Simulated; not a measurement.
**GaSiP (triplet): inputs that go wrong at distance Ga1–Si2 = 3.464 Å**

2 inputs are run for GaSiP (triplet) as typed; the log has to tell whether the result can be used and what must change.

The runs use an electronic-structure code, Gaussian basis; the settings change from run to run.

34 further runs of the same task are left out: 3 for a known fault of the program, 2 for a mislabelled method, 21 that didn't finish, 8 set aside as unsound or not needed.

**1. The system**

The geometry derives from a PBE0/def2-TZVP stationary point (not a proven minimum). One bond is set to the value named and the two fragments are kept rigid. No spin-orbit coupling is included. 

3 atoms, charge 0, spin multiplicity 3.

Atoms are counted from 1 here; the program's logs count them from 0.

Bond lengths: Si2–P3 2.106 Å.

**2. Input 1**

Contents of in.yaml:

```yaml
crystal:
  periodic: [false, false, false]
  atoms:
    - {symbol: Ga, position_ang: [0.000000, 0.000000, 3.011433]}
    - {symbol: Si, position_ang: [0.000000, 0.000000, -0.452567]}
    - {symbol: P, position_ang: [0.000000, 0.000000, -2.558867]}
basis:
  gaussian: {orbitals: cc-pVDZ, point_charges: [{charge: 0.50, position_ang: [4.958, -0.743, 0.711]}]}
magnetization: {spin_polarized: false, initial_magnetization: 2}
correlation: {method: sc_nevpt2, electrons: outside_noble_gas, active_space: {window: {electrons: 4, orbitals: 4}, states: [{multiplicity: 3, weights: [0]}]}}
accuracy: high
scf: {lower_state_search: off}
```

The run is started by

```sh
> dft run in.yaml --threads 1 --pin off --events-out ev --progress --plain --max-ram 2393MiB
```

Log:

```text
Error: set 0 asks for 1 states and needs as many positive weights; it has [0.0]
```

Run time: 0.03 s. Hardware: 1 thread of Arm Neoverse V1, shared host.

Diagnosis: The run was refused. The list of states asked for (weights, spin or count) can't be met. Fix: mend what the message names.

**3. Input 2**

Contents of in.yaml:

```yaml
crystal:
  periodic: [false, false, false]
  atoms:
    - {symbol: Ga, position_ang: [0.000000, 0.000000, 3.011433]}
    - {symbol: Si, position_ang: [0.000000, 0.000000, -0.452567]}
    - {symbol: P, position_ang: [0.000000, 0.000000, -2.558867]}
basis:
  gaussian: {orbitals: cc-pVDZ}
magnetization: {spin_polarized: false, initial_magnetization: 2}
correlation: {method: mrci, electrons: valence}
```

Same command.

Log:

```text
Error: YAML parse error: error: line 10 column 23: unknown variant `mrci`, expected one of mp2, rpa, ccsd, ccsd_t, bccd, bccd_t, ccsdt, ccsdt_q, ccsdt_q_b, ccsdtq, fci, sc_nevpt2, fic_nevpt4_sd, fic_mrcisd_q, fic_mrcisd_q_relaxed
  --> <input>:10:23
   |
 8 |   gaussian: {orbitals: cc-pVDZ}
 9 | magnetization: {spin_polarized: false, initial_magnetization: 2}
10 | correlation: {method: mrci, electrons: valence}
   |                       ^ unknown variant `mrci`, expected one of mp2, rpa, ccsd, ccsd_t, bccd, bccd_t, ccsdt, ccsdt_q, ccsdt_q_b, ccsdtq, fci, sc_nevpt2, fic_nevpt4_sd, fic_mrcisd_q, fic_mrcisd_q_relaxed
```

Run time: 0.03 s. Hardware: 1 thread of Arm Neoverse V1, shared host.

Diagnosis: The run was refused. The method's name isn't one that the program knows. Fix: name one from the list in the message.

**4. Summary**

| input | level | ended | cause | time |
| --- | --- | --- | --- | --- |
| 1 | NEVPT2(4,4)/cc-pVDZ | refused | the list of states asked for (weights, spin or count) can't be met | 0.03 s |
| 2 | 'mrci'/cc-pVDZ | refused | the method's name isn't one that the program knows | 0.03 s |

2 refused.
